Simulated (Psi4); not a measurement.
# B3LYP/def2-TZVPD (density fitting, core potential, sweep point 4) run of SbF3 (SMILES [F][Sb]([F])[F]), part 2 of 2

Psi4 1.11. Earlier steps stand in the parts before.

## Step 3: The doublet cation

Contents of input.inp:

```
memory 1600 mb

molecule {
  1 2
  Sb    -0.004270     0.005580     0.872110
  F      1.568300    -0.029050    -0.280230
  F     -0.758980     1.366260    -0.304070
  F     -0.805050    -1.342800    -0.287810
  symmetry c1
}

set basis def2-TZVPD
set reference uks
set puream true
set scf_type df
set dft_radial_points 50
set dft_spherical_points 194
set maxiter 150

E = energy("b3lyp")
print_variables()
```

Run with:

```
$ psi4 -n 1 input.inp input.out
```

input.out:

```text
Psi4 1.11 release

   => Loading Basis Set <=

    Name: DEF2-TZVPD
    Role: ORBITAL
    Keyword: BASIS

    !!!  WARNING: ECP capability is in beta. Please check occupations closely.  !!!

         ---------------------------------------------------------
                                   SCF
                              UKS Reference
                        1 Threads,   1525 MiB Core
         ---------------------------------------------------------

  ==> Geometry <==

    Molecular point group: c1
    Full point group: C1

    Geometry (in Angstrom), charge = 1, multiplicity = 2:

       Center              X                  Y                   Z               Mass
    ------------   -----------------  -----------------  -----------------  -----------------
         SB          -0.001824027605     0.002384691827     0.372541619254   120.903812000000
         F            1.570745972395    -0.032245308173    -0.779798380746    18.998403162730
         F           -0.756534027605     1.363064691827    -0.803638380746    18.998403162730
         F           -0.802604027605    -1.345995308173    -0.787378380746    18.998403162730

  Running in c1 symmetry.

  Rotational constants: A =      0.13805  B =      0.13776  C =      0.12065 [cm^-1]
  Rotational constants: A =   4138.63578  B =   4129.92513  C =   3616.91061 [MHz]
  Nuclear repulsion =  215.910875165842015

  Charge       = 1
  Multiplicity = 2
  Electrons    = 49
  Nalpha       = 25
  Nbeta        = 24

  ==> Algorithm <==

  SCF Algorithm Type is DF.
  DIIS enabled.
  MOM disabled.
  Fractional occupation disabled.
  Guess Type is SAD.
  Energy threshold   = 1.00e-06
  Density threshold  = 1.00e-06
  Integral threshold = 1.00e-12

  ==> Primary Basis <==

  Basis Set: DEF2-TZVPD
    Blend: DEF2-TZVPD
    Number of shells: 60
    Number of basis functions: 176
    Number of Cartesian functions: 204
    Spherical Harmonics?: true
    Max angular momentum: 3

  Core potential: DEF2-TZVPD
    Number of shells: 4
    Number of ECP primitives: 18
    Number of ECP core electrons: 28
    Max angular momentum: 3

  ==> DFT Potential <==

   => LibXC <=

    Version 7.1.2

   => Composite Functional: B3LYP <=

    B3LYP Hyb-GGA Exchange-Correlation Functional

    Deriv               =              1
    GGA                 =           TRUE
    Meta                =          FALSE

    Exchange Hybrid     =           TRUE
    MP2 Hybrid          =          FALSE

   => Exchange Functionals <=

    0.0800   Slater exchange
    0.7200         Becke 88

   => Exact (HF) Exchange <=

    0.2000               HF

   => Correlation Functionals <=

    0.1900   Vosko, Wilk & Nusair (VWN5_RPA)
    0.8100   Lee, Yang & Parr

   => LibXC Density Thresholds  <==

    XC_HYB_GGA_XC_B3LYP:  1.00E-15

   => Molecular Quadrature <=

    Radial Scheme          =       TREUTLER
    Pruning Scheme         =           NONE
    Nuclear Scheme         =       TREUTLER

    Blocking Scheme        =         OCTREE
    BS radius alpha        =              1
    Pruning alpha          =              1
    Radial Points          =             50
    Spherical Points       =            194
    Total Points           =          38135
    Total Blocks           =            354
    Max Points             =            252
    Max Functions          =            171
    Weights Tolerance      =       1.00E-15

   => Loading Basis Set <=

    Name: (DEF2-TZVPD AUX)
    Role: JKFIT
    Keyword: DF_BASIS_SCF

  ==> Integral Setup <==

  DFHelper Memory: AOs need 0.110 GiB; user supplied 0.966 GiB.
  SCF_SUBTYPE=INCORE selected. In-core MEM_DF algorithm will be used.
  Using in-core AOs.

  ==> MemDFJK: Density-Fitted J/K Matrices <==

    J tasked:                   Yes
    K tasked:                   Yes
    wK tasked:                   No
    Memory [MiB]:               989
    Algorithm:                 Core
    Schwarz Cutoff:           1E-12
    Mask sparsity (%):       2.5568
    Fitting Condition:        1E-10

   => Auxiliary Basis Set <=

  Basis Set: (DEF2-TZVPD AUX)
    Blend: DEF2-UNIVERSAL-JKFIT
    Number of shells: 121
    Number of basis functions: 449
    Number of Cartesian functions: 588
    Spherical Harmonics?: true
    Max angular momentum: 5

  Cached 100.0% of DFT collocation blocks in 0.152 [GiB].

  Minimum eigenvalue in the overlap matrix is 6.9758835669E-04.
  Reciprocal condition number of the overlap matrix is 9.9391143305E-05.
    Using symmetric orthogonalization.

  ==> Pre-Iterations <==

  SCF Guess: Superposition of Atomic Densities via on-the-fly atomic UHF (no occupation information).

   -------------------------
    Irrep   Nso     Nmo
   -------------------------
     A        176     176
   -------------------------
    Total     176     176
   -------------------------

  ==> Iterations <==

                           Total Energy        Delta E     RMS |[F,P]|

   @DF-UKS iter SAD:  -538.09606820132160   -5.38096e+02   0.00000e+00
   @DF-UKS iter   1:  -539.50201086182813   -1.40594e+00   3.86261e-03 DIIS/ADIIS
   @DF-UKS iter   2:  -539.44941908363899    5.25918e-02   4.58992e-03 DIIS/ADIIS
   @DF-UKS iter   3:  -539.60402644733563   -1.54607e-01   1.79260e-03 DIIS/ADIIS
   @DF-UKS iter   4:  -539.63821464635760   -3.41882e-02   2.96764e-04 DIIS/ADIIS
   @DF-UKS iter   5:  -539.63802073093984    1.93915e-04   3.25757e-04 DIIS/ADIIS
   @DF-UKS iter   6:  -539.63918204709626   -1.16132e-03   4.79071e-05 DIIS
   @DF-UKS iter   7:  -539.63921593380121   -3.38867e-05   1.34407e-05 DIIS
   @DF-UKS iter   8:  -539.63921637583155   -4.42030e-07   2.17520e-05 DIIS
   @DF-UKS iter   9:  -539.63922182344379   -5.44761e-06   3.26202e-06 DIIS
   @DF-UKS iter  10:  -539.63922214215404   -3.18710e-07   1.35144e-06 DIIS
   @DF-UKS iter  11:  -539.63922220907239   -6.69183e-08   5.93879e-07 DIIS
  Energy and wave function converged.

  ==> Post-Iterations <==

   Electrons on quadrature grid:
      Nalpha   =   24.9999013868 ; deviation = -9.861e-05
      Nbeta    =   23.9999055602 ; deviation = -9.444e-05
      Ntotal   =   48.9998069470 ; deviation = -1.931e-04

   @Spin Contamination Metric:   1.326926153E-02
   @S^2 Expected:                7.500000000E-01
   @S^2 Observed:                7.632692615E-01
   @S   Expected:                5.000000000E-01
   @S   Observed:                5.000000000E-01

    Orbital Energies [Eh]
    ---------------------

    Alpha Occupied:

       1A    -24.956974     2A    -24.956886     3A    -24.956849
       4A     -6.115078     5A     -4.341349     6A     -4.341324
       7A     -4.340849     8A     -1.703774     9A     -1.703757
      10A     -1.695552    11A     -1.695542    12A     -1.694828
      13A     -1.448581    14A     -1.419435    15A     -1.419302
      16A     -0.891483    17A     -0.746816    18A     -0.746662
      19A     -0.717053    20A     -0.692382    21A     -0.692343
      22A     -0.668207    23A     -0.668078    24A     -0.664038
      25A     -0.659791

    Alpha Virtual:

      26A     -0.354161    27A     -0.353809    28A     -0.271257
      29A     -0.156330    30A     -0.095546    31A     -0.095541
      32A     -0.083270    33A     -0.082352    34A     -0.082289
      35A     -0.072159    36A     -0.069003    37A     -0.068918
      38A     -0.006481    39A      0.005721    40A      0.005744
      41A      0.015282    42A      0.015305    43A      0.027762
      44A      0.072053    45A      0.091129    46A      0.091154
      47A      0.093181    48A      0.103632    49A      0.103663
      50A      0.103996    51A      0.144494    52A      0.144671
      53A      0.146027    54A      0.196892    55A      0.196930
      56A      0.245634    57A      0.274572    58A      0.274984
      59A      0.298602    60A      0.374646    61A      0.375124
      62A      0.418043    63A      0.421697    64A      0.422499
      65A      0.440092    66A      0.440157    67A      0.458243
      68A      0.458324    69A      0.477330    70A      0.480882
      71A      0.508190    72A      0.508270    73A      0.513407
      74A      0.566966    75A      0.596949    76A      0.608351
      77A      0.608804    78A      0.750334    79A      0.795770
      80A      0.795903    81A      0.803417    82A      0.803635
      83A      0.826760    84A      0.826822    85A      0.827006
      86A      0.858216    87A      0.858770    88A      0.888261
      89A      0.918439    90A      0.978387    91A      0.978506
      92A      1.011248    93A      1.032061    94A      1.032188
      95A      1.163543    96A      1.332268    97A      1.332712
      98A      1.943120    99A      1.957507   100A      1.975152
     101A      1.975307   102A      2.008086   103A      2.008317
     104A      2.020202   105A      2.020882   106A      2.023790
     107A      2.033109   108A      2.033333   109A      2.042760
     110A      2.065398   111A      2.147423   112A      2.150408
     113A      2.295077   114A      2.295637   115A      2.346465
     116A      2.380944   117A      2.382263   118A      2.487662
     119A      2.487780   120A      3.058752   121A      3.058936
     122A      3.062859   123A      3.174121   124A      3.206090
     125A      3.207360   126A      3.295008   127A      3.503639
     128A      3.504080   129A      3.639372   130A      3.901632
     131A      3.994544   132A      3.994957   133A      6.580109
     134A      6.581906   135A      6.591365   136A      6.592249
     137A      6.594012   138A      6.604548   139A      6.612098
     140A      6.613675   141A      6.614377   142A      6.614980
     143A      6.616435   144A      6.618567   145A      6.620517
     146A      6.622964   147A      6.636080   148A      6.669887
     149A      6.682642   150A      6.684286   151A      6.715564
     152A      6.721980   153A      6.723824   154A      8.150242
     155A      8.164953   156A      8.172872   157A      8.173936
     158A      8.177897   159A      8.179353   160A      8.194660
     161A      8.197078   162A      8.201174   163A      8.276195
     164A      8.305331   165A      8.306768   166A      8.392231
     167A      8.433040   168A      8.434027   169A     38.906052
     170A     38.907394   171A     38.908101   172A     40.067500
     173A     56.730930   174A     56.836853   175A     56.837231
     176A    112.013330

    Beta Occupied:

       1A    -24.948903     2A    -24.948787     3A    -24.948761
       4A     -6.113482     5A     -4.340939     6A     -4.340915
       7A     -4.337683     8A     -1.701311     9A     -1.701294
      10A     -1.694075    11A     -1.694065    12A     -1.691673
      13A     -1.428398    14A     -1.398414    15A     -1.398234
      16A     -0.870266    17A     -0.714929    18A     -0.714806
      19A     -0.701357    20A     -0.671040    21A     -0.670966
      22A     -0.656345    23A     -0.655523    24A     -0.655274

    Beta Virtual:

      25A     -0.562249    26A     -0.336570    27A     -0.336217
      28A     -0.255887    29A     -0.153726    30A     -0.094968
      31A     -0.094963    32A     -0.081252    33A     -0.080456
      34A     -0.080385    35A     -0.067286    36A     -0.067208
      37A     -0.066909    38A     -0.005461    39A      0.006501
      40A      0.006523    41A      0.017400    42A      0.017427
      43A      0.027803    44A      0.076684    45A      0.093413
      46A      0.093429    47A      0.095786    48A      0.104141
      49A      0.104168    50A      0.106667    51A      0.147650
      52A      0.149102    53A      0.149276    54A      0.201896
      55A      0.201951    56A      0.247620    57A      0.276845
      58A      0.277252    59A      0.298293    60A      0.378254
      61A      0.378747    62A      0.423225    63A      0.424045
      64A      0.424276    65A      0.442347    66A      0.442380
      67A      0.460361    68A      0.460416    69A      0.478375
      70A      0.488625    71A      0.512768    72A      0.512865
      73A      0.521257    74A      0.571913    75A      0.597969
      76A      0.613399    77A      0.613864    78A      0.755896
      79A      0.801422    80A      0.801587    81A      0.810715
      82A      0.810925    83A      0.830126    84A      0.831535
      85A      0.831797    86A      0.866802    87A      0.867349
      88A      0.890364    89A      0.924770    90A      0.982935
      91A      0.983052    92A      1.018087    93A      1.034974
      94A      1.035106    95A      1.168108    96A      1.336683
      97A      1.337127    98A      1.948922    99A      1.968544
     100A      1.988468   101A      1.988601   102A      2.019220
     103A      2.019357   104A      2.024491   105A      2.024953
     106A      2.035125   107A      2.037417   108A      2.037679
     109A      2.044760   110A      2.067459   111A      2.150860
     112A      2.164876   113A      2.303657   114A      2.304209
     115A      2.353541   116A      2.387674   117A      2.389036
     118A      2.497989   119A      2.498100   120A      3.067035
     121A      3.067198   122A      3.081588   123A      3.179396
     124A      3.223530   125A      3.224772   126A      3.310218
     127A      3.517487   128A      3.517921   129A      3.646209
     130A      3.912927   131A      4.006584   132A      4.006998
     133A      6.596183   134A      6.598162   135A      6.608133
     136A      6.609008   137A      6.611041   138A      6.617432
     139A      6.618732   140A      6.619214   141A      6.620998
     142A      6.622964   143A      6.624932   144A      6.628782
     145A      6.637739   146A      6.639394   147A      6.651454
     148A      6.680511   149A      6.696409   150A      6.697864
     151A      6.735099   152A      6.738719   153A      6.740241
     154A      8.168135   155A      8.192132   156A      8.194891
     157A      8.196105   158A      8.197255   159A      8.198403
     160A      8.205715   161A      8.213664   162A      8.217224
     163A      8.302207   164A      8.320727   165A      8.322050
     166A      8.416267   167A      8.456652   168A      8.457459
     169A     38.907163   170A     38.907569   171A     38.907876
     172A     40.070038   173A     56.739003   174A     56.844917
     175A     56.845312   176A    112.009275

    Final Occupation by Irrep:
              A
    DOCC [    24 ]
    SOCC [     1 ]
    NA   [    25 ]
    NB   [    24 ]

  @DF-UKS Final Energy:  -539.63922220907239

   => Energetics <=

    Nuclear Repulsion Energy =            215.9108751658420147
    One-Electron Energy =               -1255.0450990038784767
    Two-Electron Energy =                 540.3891692888547595
    DFT Exchange-Correlation Energy =     -40.8941676598907975
    Empirical Dispersion Energy =           0.0000000000000000
    VV10 Nonlocal Energy =                  0.0000000000000000
    Total Energy =                       -539.6392222090723862

  UHF NO Occupations:
  HONO-2 :   23  A 1.9973503
  HONO-1 :   24  A 1.9973338
  HONO-0 :   25  A 1.0000000
  LUNO+0 :   26  A 0.0026662
  LUNO+1 :   27  A 0.0026497
  LUNO+2 :   28  A 0.0011378
  LUNO+3 :   29  A 0.0000285

Computation Completed

Properties will be evaluated at   0.000000,   0.000000,   0.000000 [a0]

Properties computed using the SCF density matrix

 Multipole Moments:

 ------------------------------------------------------------------------------------
     Multipole            Electronic (a.u.)      Nuclear  (a.u.)        Total (a.u.)
 ------------------------------------------------------------------------------------

 L = 1.  Multiply by 2.5417464519 to convert [e a0] to [Debye]
 Dipole X            :         -0.1270349            0.1181431           -0.0088918
 Dipole Y            :          0.1664598           -0.1544575            0.0120022
 Dipole Z            :         26.0086431          -24.1296843            1.8789588
 Magnitude           :                                                    1.8790181

 ------------------------------------------------------------------------------------

	total time  =         12 seconds =       0.20 minutes

  Variable Map:
  ----------------------------------------------------------------------------
  "CURRENT ENERGY"              =>    -539.639222209072
  "CURRENT REFERENCE ENERGY"    =>    -539.639222209072
  "DD SOLVATION ENERGY"         =>       0.000000000000
  "DFT FUNCTIONAL TOTAL ENERGY" =>    -539.639222209072
  "DFT TOTAL ENERGY"            =>    -539.639222209072
  "DFT VV10 ENERGY"             =>       0.000000000000
  "DFT XC ENERGY"               =>     -40.894167659891
  "GRID ELECTRONS ALPHA"        =>      24.999901386791
  "GRID ELECTRONS BETA"         =>      23.999905560193
  "GRID ELECTRONS TOTAL"        =>      48.999806946984
  "NUCLEAR REPULSION ENERGY"    =>     215.910875165842
  "ONE-ELECTRON ENERGY"         =>   -1255.045099003878
  "PCM POLARIZATION ENERGY"     =>       0.000000000000
  "PE ENERGY"                   =>       0.000000000000
  "SCF ITERATION ENERGY"        =>    -539.639222209072
  "SCF ITERATIONS"              =>      11.000000000000
  "SCF TOTAL ENERGY"            =>    -539.639222209072
  "TWO-ELECTRON ENERGY"         =>     540.389169288855
  "XC GRID RADIAL POINTS"       =>      50.000000000000
  "XC GRID SPHERICAL POINTS"    =>     194.000000000000
  "XC GRID TOTAL POINTS"        =>   38135.000000000000

  Array Variable Map:
  ----------------------------------------------------------------------------
  "CURRENT DIPOLE"              =>      -0.008891794710 ... 1.878958760600 1 by 3
  "SCF DIPOLE"                  =>      -0.008891794710 ... 1.878958760600 1 by 3
  "SCF TOTAL ENERGIES"          =>    -538.096068201322 ... -539.639222209072 1 by 12

    Psi4 run time: 0:00:11.62
```

Wall time 14 s (1 thread of Intel Xeon Platinum 8488C (Sapphire Rapids), shared host); peak memory 0.48 GiB.

## Step 4: What came out

What follows sums up all 2 parts.

Level: B3LYP/def2-TZVPD (density fitting, core potential, sweep point 4).

| quantity | value |
| --- | --- |
| singlet SbF3: total energy | -540.10542 Eh |
| singlet SbF3: dipole moment | 5.11 D |
| singlet SbF3: HOMO energy | -10.10 eV |
| singlet SbF3: LUMO energy | -2.75 eV |
| singlet SbF3: HOMO–LUMO gap | 7.35 eV |
| doublet cation: total energy | -539.63922 Eh |
| doublet cation: HOMO energy (highest over α and β) | -17.83 eV |
| doublet cation: LUMO energy (lowest over α and β) | -15.30 eV |
| doublet cation: ⟨S²⟩ | 0.763 |
| vertical ionisation energy (to the doublet cation) | 12.686 eV |

**Reading.** Removing an electron at fixed nuclei costs 12.69 eV (1224 kJ/mol). −ε(HOMO) before ionisation, 10.10 eV, is 2.59 eV below this ionisation energy.
